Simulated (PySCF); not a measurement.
# SrN (quartet): changing the method, part 2 of 2

PySCF 2.14.0; each run moves one setting of the base script, with the edits that it forces. Earlier steps stand in the parts before.

## 6. Geometry optimisation

Variant 4 changes step after the SCF: gradient → optimize.

Contents of input.py:

```python
from pyscf import gto, scf
from pyscf.geomopt.geometric_solver import optimize

mol = gto.M(
    atom='Sr 0 0 0; N 0 0 2.365',
    basis='crenbl',
    ecp={'Sr': 'crenbl', 'N': 'crenbl'},
    charge=0,
    spin=3,
    verbose=3,
)
mf = scf.UHF(mol)
mf.kernel()
mol_eq = optimize(mf, maxsteps=30)
print('optimised geometry (angstrom)')
print(mol_eq.tostring('raw'))
print('orbital energies (hartree):', [e[max(0, n-3):n+3].round(4) for e, n in zip(mf.mo_energy, mol.nelec)])
```

Started as:

```
$ OMP_NUM_THREADS=1 python input.py
```

The program printed:

```text
converged SCF energy = -39.8893319680695  <S^2> = 3.7734138  2S+1 = 4.0116898
input.py

Current date and time:

#|     Arguments passed to driver run_optimizer():      |#
logIni                    <dir>
maxiter                   30
----------------------------------------------------------
Custom engine selected.
Bonds will be generated from interatomic distances less than 1.20 times sum of covalent radii
6 internal coordinates being used (instead of 6 Cartesians)
Internal coordinate system (atoms numbered from 1):
Distance 1-2
Translation-X 1-2
Translation-Y 1-2
Translation-Z 1-2
Rotation-A 1-2
Rotation-B 1-2
Rotation-C 1-2
> ===== Optimization Info: ====
> Job type: Energy minimization
> Maximum number of optimization cycles: 30
> Initial / maximum trust radius (Angstrom): 0.100 / 0.300
> Convergence Criteria:
> Will converge when all 5 criteria are reached:
>  |Delta-E| < 1.00e-06
>  RMS-Grad  < 3.00e-04
>  Max-Grad  < 4.50e-04
>  RMS-Disp  < 1.20e-03
>  Max-Disp  < 1.80e-03
> === End Optimization Info ===

Geometry optimization cycle 1
Cartesian coordinates (Angstrom)
 Atom        New coordinates             dX        dY        dZ
  Sr   0.000000   0.000000   0.000000    0.000000  0.000000  0.000000
   N   0.000000   0.000000   2.365000    0.000000  0.000000  0.000000

WARN: Mole.unit (angstrom) is changed to Bohr

converged SCF energy = -39.8893319680968  <S^2> = 3.7734145  2S+1 = 4.0116902
--------------- UHF_Scanner gradients ---------------
         x                y                z
0 Sr     0.0000000000     0.0000000000     0.0490768791
1 N    -0.0000000000    -0.0000000000    -0.0490768791
----------------------------------------------
cycle 1: E = -39.8893319681  dE = -39.8893  norm(grad) = 0.0694052
Step    0 : Gradient = 4.908e-02/4.908e-02 (rms/max) Energy = -39.8893319681
Hessian Eigenvalues: 5.00000e-02 5.00000e-02 5.00000e-02 ... 5.00000e-02 5.00000e-02 6.77360e-02

Geometry optimization cycle 2
Cartesian coordinates (Angstrom)
 Atom        New coordinates             dX        dY        dZ
  Sr  -0.000000  -0.000000  -0.100000   -0.000000 -0.000000 -0.100000
   N   0.000000   0.000000   2.465000    0.000000  0.000000  0.100000
converged SCF energy = -39.9016293561405  <S^2> = 3.8782499  2S+1 = 4.063619
--------------- UHF_Scanner gradients ---------------
         x                y                z
0 Sr     0.0000000000     0.0000000000     0.0330317815
1 N    -0.0000000000    -0.0000000000    -0.0330317815
----------------------------------------------
cycle 2: E = -39.9016293561  dE = -0.0122974  norm(grad) = 0.046714
Step    1 : Displace = 1.000e-01/1.000e-01 (rms/max) Trust = 1.000e-01 (=) Grad = 3.303e-02/3.303e-02 (rms/max) E (change) = -39.9016293561 (-1.230e-02) Quality = 0.897
Hessian Eigenvalues: 4.24535e-02 5.00000e-02 5.00000e-02 ... 5.00000e-02 5.00000e-02 5.00000e-02

Geometry optimization cycle 3
Cartesian coordinates (Angstrom)
 Atom        New coordinates             dX        dY        dZ
  Sr  -0.000000  -0.000000  -0.241421   -0.000000 -0.000000 -0.141421
   N   0.000000   0.000000   2.606421    0.000000  0.000000  0.141421
converged SCF energy = -39.9139635860721  <S^2> = 3.8780599  2S+1 = 4.0635255
--------------- UHF_Scanner gradients ---------------
         x                y                z
0 Sr     0.0000000000    -0.0000000000     0.0150578438
1 N    -0.0000000000     0.0000000000    -0.0150578438
----------------------------------------------
cycle 3: E = -39.9139635861  dE = -0.0123342  norm(grad) = 0.021295
Step    2 : Displace = 1.414e-01/1.414e-01 (rms/max) Trust = 1.414e-01 (+) Grad = 1.506e-02/1.506e-02 (rms/max) E (change) = -39.9139635861 (-1.233e-02) Quality = 1.064
Hessian Eigenvalues: 3.36279e-02 5.00000e-02 5.00000e-02 ... 5.00000e-02 5.00000e-02 5.00000e-02

Geometry optimization cycle 4
Cartesian coordinates (Angstrom)
 Atom        New coordinates             dX        dY        dZ
  Sr  -0.000000  -0.000000  -0.359898   -0.000000  0.000000 -0.118477
   N   0.000000   0.000000   2.724898    0.000000 -0.000000  0.118477
converged SCF energy = -39.9190148247477  <S^2> = 3.8779112  2S+1 = 4.0634523
--------------- UHF_Scanner gradients ---------------
         x                y                z
0 Sr     0.0000000000    -0.0000000000     0.0083709227
1 N    -0.0000000000     0.0000000000    -0.0083709227
----------------------------------------------
cycle 4: E = -39.9190148247  dE = -0.00505124  norm(grad) = 0.0118383
Step    3 : Displace = 1.185e-01/1.185e-01 (rms/max) Trust = 2.000e-01 (+) Grad = 8.371e-03/8.371e-03 (rms/max) E (change) = -39.9190148247 (-5.051e-03) Quality = 1.498
Hessian Eigenvalues: 1.49335e-02 5.00000e-02 5.00000e-02 ... 5.00000e-02 5.00000e-02 5.00000e-02

Geometry optimization cycle 5
Cartesian coordinates (Angstrom)
 Atom        New coordinates             dX        dY        dZ
  Sr  -0.000000  -0.000000  -0.508212   -0.000000 -0.000000 -0.148314
   N   0.000000   0.000000   2.873212    0.000000  0.000000  0.148314
converged SCF energy = -39.9225286537346  <S^2> = 3.8707869  2S+1 = 4.0599443
--------------- UHF_Scanner gradients ---------------
         x                y                z
0 Sr     0.0000000000     0.0000000000     0.0046789838
1 N    -0.0000000000    -0.0000000000    -0.0046789838
----------------------------------------------
cycle 5: E = -39.9225286537  dE = -0.00351383  norm(grad) = 0.00661708
Step    4 : Displace = 1.483e-01/1.483e-01 (rms/max) Trust = 2.828e-01 (+) Grad = 4.679e-03/4.679e-03 (rms/max) E (change) = -39.9225286537 (-3.514e-03) Quality = 1.498
Hessian Eigenvalues: 6.58634e-03 5.00000e-02 5.00000e-02 ... 5.00000e-02 5.00000e-02 5.00000e-02

Geometry optimization cycle 6
Cartesian coordinates (Angstrom)
 Atom        New coordinates             dX        dY        dZ
  Sr  -0.000000  -0.000000  -0.696178   -0.000000 -0.000000 -0.187966
   N   0.000000   0.000000   3.061178    0.000000  0.000000  0.187966
converged SCF energy = -39.9250179453342  <S^2> = 3.8548999  2S+1 = 4.0521105
--------------- UHF_Scanner gradients ---------------
         x                y                z
0 Sr     0.0000000000     0.0000000000     0.0025881756
1 N    -0.0000000000    -0.0000000000    -0.0025881756
----------------------------------------------
cycle 6: E = -39.9250179453  dE = -0.00248929  norm(grad) = 0.00366023
Step    5 : Displace = 1.880e-01/1.880e-01 (rms/max) Trust = 3.000e-01 (+) Grad = 2.588e-03/2.588e-03 (rms/max) E (change) = -39.9250179453 (-2.489e-03) Quality = 1.498
Hessian Eigenvalues: 2.94311e-03 5.00000e-02 5.00000e-02 ... 5.00000e-02 5.00000e-02 5.00000e-02

Geometry optimization cycle 7
Cartesian coordinates (Angstrom)
 Atom        New coordinates             dX        dY        dZ
  Sr  -0.000000  -0.000000  -0.928858   -0.000000 -0.000000 -0.232680
   N   0.000000   0.000000   3.293858    0.000000  0.000000  0.232680
converged SCF energy = -39.9266621682212  <S^2> = 3.832817  2S+1 = 4.0411963
--------------- UHF_Scanner gradients ---------------
         x                y                z
0 Sr     0.0000000000     0.0000000000     0.0012921618
1 N    -0.0000000000    -0.0000000000    -0.0012921618
----------------------------------------------
cycle 7: E = -39.9266621682  dE = -0.00164422  norm(grad) = 0.00182739
Step    6 : Displace = 2.327e-01/2.327e-01 (rms/max) Trust = 3.000e-01 (=) Grad = 1.292e-03/1.292e-03 (rms/max) E (change) = -39.9266621682 (-1.644e-03) Quality = 1.445
Hessian Eigenvalues: 1.47375e-03 5.00000e-02 5.00000e-02 ... 5.00000e-02 5.00000e-02 5.00000e-02

Geometry optimization cycle 8
Cartesian coordinates (Angstrom)
 Atom        New coordinates             dX        dY        dZ
  Sr  -0.000000  -0.000000  -1.160846   -0.000000 -0.000000 -0.231988
   N   0.000000   0.000000   3.525846    0.000000  0.000000  0.231988
converged SCF energy = -39.9274652426903  <S^2> = 3.8135213  2S+1 = 4.0316356
--------------- UHF_Scanner gradients ---------------
         x                y                z
0 Sr     0.0000000000     0.0000000000     0.0006138666
1 N    -0.0000000000    -0.0000000000    -0.0006138666
----------------------------------------------
cycle 8: E = -39.9274652427  dE = -0.000803074  norm(grad) = 0.000868138
Step    7 : Displace = 2.320e-01/2.320e-01 (rms/max) Trust = 3.000e-01 (=) Grad = 6.139e-04/6.139e-04 (rms/max) E (change) = -39.9274652427 (-8.031e-04) Quality = 1.418
Hessian Eigenvalues: 7.73614e-04 5.00000e-02 5.00000e-02 ... 5.00000e-02 5.00000e-02 5.00000e-02

Geometry optimization cycle 9
Cartesian coordinates (Angstrom)
 Atom        New coordinates             dX        dY        dZ
  Sr  -0.000000  -0.000000  -1.370798   -0.000000 -0.000000 -0.209952
   N   0.000000   0.000000   3.735798    0.000000  0.000000  0.209952
converged SCF energy = -39.92781374266  <S^2> = 3.7996932  2S+1 = 4.0247699
--------------- UHF_Scanner gradients ---------------
         x                y                z
0 Sr     0.0000000000     0.0000000000     0.0002992382
1 N    -0.0000000000    -0.0000000000    -0.0002992382
----------------------------------------------
cycle 9: E = -39.9278137427  dE = -0.0003485  norm(grad) = 0.000423187
Step    8 : Displace = 2.100e-01/2.100e-01 (rms/max) Trust = 3.000e-01 (=) Grad = 2.992e-04/2.992e-04 (rms/max) E (change) = -39.9278137427 (-3.485e-04) Quality = 1.431
Hessian Eigenvalues: 3.96505e-04 5.00000e-02 5.00000e-02 ... 5.00000e-02 5.00000e-02 5.00000e-02

Geometry optimization cycle 10
Cartesian coordinates (Angstrom)
 Atom        New coordinates             dX        dY        dZ
  Sr  -0.000000  -0.000000  -1.570480   -0.000000 -0.000000 -0.199682
   N   0.000000   0.000000   3.935480    0.000000  0.000000  0.199682
converged SCF energy = -39.9279750792957  <S^2> = 3.7897501  2S+1 = 4.0198259
--------------- UHF_Scanner gradients ---------------
         x                y                z
0 Sr     0.0000000000     0.0000000000     0.0001448826
1 N    -0.0000000000    -0.0000000000    -0.0001448826
----------------------------------------------
cycle 10: E = -39.9279750793  dE = -0.000161337  norm(grad) = 0.000204895
Step    9 : Displace = 1.997e-01/1.997e-01 (rms/max) Trust = 3.000e-01 (=) Grad = 1.449e-04/1.449e-04 (rms/max) E (change) = -39.9279750793 (-1.613e-04) Quality = 1.429
Hessian Eigenvalues: 2.04528e-04 5.00000e-02 5.00000e-02 ... 5.00000e-02 5.00000e-02 5.00000e-02

Geometry optimization cycle 11
Cartesian coordinates (Angstrom)
 Atom        New coordinates             dX        dY        dZ
  Sr  -0.000000  -0.000000  -1.757908   -0.000000 -0.000000 -0.187428
   N   0.000000   0.000000   4.122908    0.000000  0.000000  0.187428
converged SCF energy = -39.9280476115119  <S^2> = 3.7829947  2S+1 = 4.0164635
--------------- UHF_Scanner gradients ---------------
         x                y                z
0 Sr     0.0000000000     0.0000000000     0.0000677059
1 N    -0.0000000000    -0.0000000000    -0.0000677059
----------------------------------------------
cycle 11: E = -39.9280476115  dE = -7.25322e-05  norm(grad) = 9.57505e-05
Step   10 : Displace = 1.874e-01/1.874e-01 (rms/max) Trust = 3.000e-01 (=) Grad = 6.771e-05/6.771e-05 (rms/max) E (change) = -39.9280476115 (-7.253e-05) Quality = 1.413
Hessian Eigenvalues: 1.08949e-04 5.00000e-02 5.00000e-02 ... 5.00000e-02 5.00000e-02 5.00000e-02

Geometry optimization cycle 12
Cartesian coordinates (Angstrom)
 Atom        New coordinates             dX        dY        dZ
  Sr  -0.000000  -0.000000  -1.922335   -0.000000 -0.000000 -0.164427
   N   0.000000   0.000000   4.287335    0.000000  0.000000  0.164427
converged SCF energy = -39.9280769018132  <S^2> = 3.778868  2S+1 = 4.0144081
--------------- UHF_Scanner gradients ---------------
         x                y                z
0 Sr     0.0000000000    -0.0000000000     0.0000300809
1 N    -0.0000000000     0.0000000000    -0.0000300809
----------------------------------------------
cycle 12: E = -39.9280769018  dE = -2.92903e-05  norm(grad) = 4.25407e-05
Step   11 : Displace = 1.644e-01/1.644e-01 (rms/max) Trust = 3.000e-01 (=) Grad = 3.008e-05/3.008e-05 (rms/max) E (change) = -39.9280769018 (-2.929e-05) Quality = 1.392
Hessian Eigenvalues: 6.05444e-05 5.00000e-02 5.00000e-02 ... 5.00000e-02 5.00000e-02 5.00000e-02

Geometry optimization cycle 13
Cartesian coordinates (Angstrom)
 Atom        New coordinates             dX        dY        dZ
  Sr  -0.000000  -0.000000  -2.053793   -0.000000  0.000000 -0.131458
   N   0.000000   0.000000   4.418793    0.000000 -0.000000  0.131458
converged SCF energy = -39.9280871088035  <S^2> = 3.7765334  2S+1 = 4.0132448
--------------- UHF_Scanner gradients ---------------
         x                y                z
0 Sr    -0.0000000000     0.0000000000     0.0000124655
1 N     0.0000000000    -0.0000000000    -0.0000124655
----------------------------------------------
cycle 13: E = -39.9280871088  dE = -1.0207e-05  norm(grad) = 1.76289e-05
Step   12 : Displace = 1.315e-01/1.315e-01 (rms/max) Trust = 3.000e-01 (=) Grad = 1.247e-05/1.247e-05 (rms/max) E (change) = -39.9280871088 (-1.021e-05) Quality = 1.366
Hessian Eigenvalues: 3.54548e-05 5.00000e-02 5.00000e-02 ... 5.00000e-02 5.00000e-02 5.00000e-02

Geometry optimization cycle 14
Cartesian coordinates (Angstrom)
 Atom        New coordinates             dX        dY        dZ
  Sr  -0.000000  -0.000000  -2.146820   -0.000000 -0.000000 -0.093027
   N   0.000000   0.000000   4.511820    0.000000  0.000000  0.093027
converged SCF energy = -39.9280899903943  <S^2> = 3.7764853  2S+1 = 4.0132208
--------------- UHF_Scanner gradients ---------------
         x                y                z
0 Sr     0.0000000000     0.0000000000     0.0000044605
1 N    -0.0000000000    -0.0000000000    -0.0000044605
----------------------------------------------
cycle 14: E = -39.9280899904  dE = -2.88159e-06  norm(grad) = 6.30817e-06
Step   13 : Displace = 9.303e-02/9.303e-02 (rms/max) Trust = 3.000e-01 (=) Grad = 4.461e-06/4.461e-06 (rms/max) E (change) = -39.9280899904 (-2.882e-06) Quality = 1.315
Hessian Eigenvalues: 2.27680e-05 5.00000e-02 5.00000e-02 ... 5.00000e-02 5.00000e-02 5.00000e-02

Geometry optimization cycle 15
Cartesian coordinates (Angstrom)
 Atom        New coordinates             dX        dY        dZ
  Sr  -0.000000  -0.000000  -2.198656   -0.000000 -0.000000 -0.051836
   N   0.000000   0.000000   4.563656    0.000000  0.000000  0.051836
converged SCF energy = -39.928090540861  <S^2> = 3.7764316  2S+1 = 4.0131941
--------------- UHF_Scanner gradients ---------------
         x                y                z
0 Sr     0.0000000000     0.0000000000     0.0000012688
1 N    -0.0000000000    -0.0000000000    -0.0000012688
----------------------------------------------
cycle 15: E = -39.9280905409  dE = -5.50467e-07  norm(grad) = 1.79434e-06
Step   14 : Displace = 5.184e-02/5.184e-02 (rms/max) Trust = 3.000e-01 (=) Grad = 1.269e-06/1.269e-06 (rms/max) E (change) = -39.9280905409 (-5.505e-07) Quality = 1.260
Hessian Eigenvalues: 1.62917e-05 5.00000e-02 5.00000e-02 ... 5.00000e-02 5.00000e-02 5.00000e-02

Geometry optimization cycle 16
Cartesian coordinates (Angstrom)
 Atom        New coordinates             dX        dY        dZ
  Sr  -0.000000  -0.000000  -2.219262   -0.000000 -0.000000 -0.020606
   N   0.000000   0.000000   4.584262    0.000000  0.000000  0.020606
converged SCF energy = -39.9280906005311  <S^2> = 3.7763743  2S+1 = 4.0131655
--------------- UHF_Scanner gradients ---------------
         x                y                z
0 Sr     0.0000000000    -0.0000000000     0.0000002137
1 N    -0.0000000000     0.0000000000    -0.0000002137
----------------------------------------------
cycle 16: E = -39.9280906005  dE = -5.96701e-08  norm(grad) = 3.02187e-07
Step   15 : Displace = 2.061e-02/2.061e-02 (rms/max) Trust = 3.000e-01 (=) Grad = 2.137e-07/2.137e-07 (rms/max) E (change) = -39.9280906005 (-5.967e-08) Quality = 1.208
Hessian Eigenvalues: 1.35480e-05 5.00000e-02 5.00000e-02 ... 5.00000e-02 5.00000e-02 5.00000e-02

Geometry optimization cycle 17
Cartesian coordinates (Angstrom)
 Atom        New coordinates             dX        dY        dZ
  Sr  -0.000000  -0.000000  -2.223436   -0.000000  0.000000 -0.004173
   N   0.000000   0.000000   4.588436    0.000000 -0.000000  0.004173
converged SCF energy = -39.9280906042787  <S^2> = 3.7763326  2S+1 = 4.0131447
--------------- UHF_Scanner gradients ---------------
         x                y                z
0 Sr     0.0000000000     0.0000000000     0.0000000148
1 N    -0.0000000000    -0.0000000000    -0.0000000148
----------------------------------------------
cycle 17: E = -39.9280906043  dE = -3.74763e-09  norm(grad) = 2.09903e-08
Step   16 : Displace = 4.173e-03/4.173e-03 (rms/max) Trust = 3.000e-01 (=) Grad = 1.484e-08/1.484e-08 (rms/max) E (change) = -39.9280906043 (-3.748e-09) Quality = 2.224
Hessian Eigenvalues: 1.35480e-05 5.00000e-02 5.00000e-02 ... 5.00000e-02 5.00000e-02 5.00000e-02

Geometry optimization cycle 18
Cartesian coordinates (Angstrom)
 Atom        New coordinates             dX        dY        dZ
  Sr  -0.000000  -0.000000  -2.223725   -0.000000 -0.000000 -0.000290
   N   0.000000   0.000000   4.588725    0.000000  0.000000  0.000290
converged SCF energy = -39.9280906061631  <S^2> = 3.776292  2S+1 = 4.0131245
--------------- UHF_Scanner gradients ---------------
         x                y                z
0 Sr     0.0000000000    -0.0000000000     0.0000000039
1 N    -0.0000000000     0.0000000000    -0.0000000039
----------------------------------------------
cycle 18: E = -39.9280906062  dE = -1.88441e-09  norm(grad) = 5.53752e-09
Step   17 : Displace = 2.899e-04/2.899e-04 (rms/max) Trust = 3.000e-01 (=) Grad = 3.916e-09/3.916e-09 (rms/max) E (change) = -39.9280906062 (-1.884e-09) Quality = 231.778
Hessian Eigenvalues: 1.35480e-05 5.00000e-02 5.00000e-02 ... 5.00000e-02 5.00000e-02 5.00000e-02
Converged! =D

    #| If this code has benefited your research, please support us by citing: |#
    #| Wang, L.-P.; Song, C.C. (2016) "Geometry optimization made simple with |#
    #| translation and rotation coordinates", J. Chem, Phys. 144, 214108.     |#
    #|                                     |#
optimised geometry (angstrom)
Sr         -0.00000000       -0.00000000       -2.22372538
N           0.00000000        0.00000000        4.58872538
orbital energies (hartree): [array([-0.4143, -0.3667, -0.2045,  0.0121,  0.0121,  0.049 ]), array([-1.1041e+00, -6.8420e-01, -2.3730e-01,  4.0000e-04,  2.8100e-02,
        2.8100e-02])]
```

Wall time 5.1 s (1 thread of Arm Neoverse V1, shared host).

This run: at the starting geometry E(SCF) = -39.889332 Eh (no change), ⟨S²⟩ = 3.773, optimised bond 6.812 Å in 18 steps (a long, weak bond or none); the optimisation lowers the energy by 1.055 eV.

The steps of the relaxation:

| step | energy from step 1 (hartree) |
| --- | --- |
| 1 | 0.000000 |
| 2 | -0.012297 |
| 3 | -0.024632 |
| 4 | -0.029683 |
| 5 | -0.033197 |
| 6 | -0.035686 |
| 7 | -0.037330 |
| 8 | -0.038133 |
| 9 | -0.038482 |
| 10 | -0.038643 |
| 11 | -0.038716 |
| 12 | -0.038745 |
| 13 | -0.038755 |
| 14 | -0.038758 |
| 15 | -0.038759 |
| 16 | -0.038759 |
| 17 | -0.038759 |
| 18 | -0.038759 |

The bond:

```
  bond  before (Å)  after (Å)  change (Å)
Sr1–N2       2.365      6.812      +4.447
```

## 7. Comparison

The summary covers parts 1 to 2.

| run | E(SCF) (hartree) | from base (eV) | SCF dipole (D) | after the SCF |
| --- | --- | --- | --- | --- |
| base | -39.889332 | 0 | 4.68 | n/a |
| MP2 | -39.889332 | 0.0000 | 4.68 | MP2 correlation -2.391 eV |
| bp86 (UKS) | -40.440784 | not comparable | 2.73 | n/a |
| population analysis | -39.889332 | 0.0000 | 4.68 | n/a |
| geometry optimisation | -39.889332 | 0.0000 | n/a | bond 6.812 Å, -1.055 eV |

SCF columns refer to the geometry typed in the script.

Wall time on 1 thread of Arm Neoverse V1, shared host, start-up included: base 1.2 s; MP2 0.96 s; bp86 (UKS) 1.8 s; population analysis 0.8 s; geometry optimisation 5.1 s.

What this shows: A lower total energy from another functional means nothing by itself. The dearest run is “geometry optimisation”, at 5.1 s against 1.2 s.
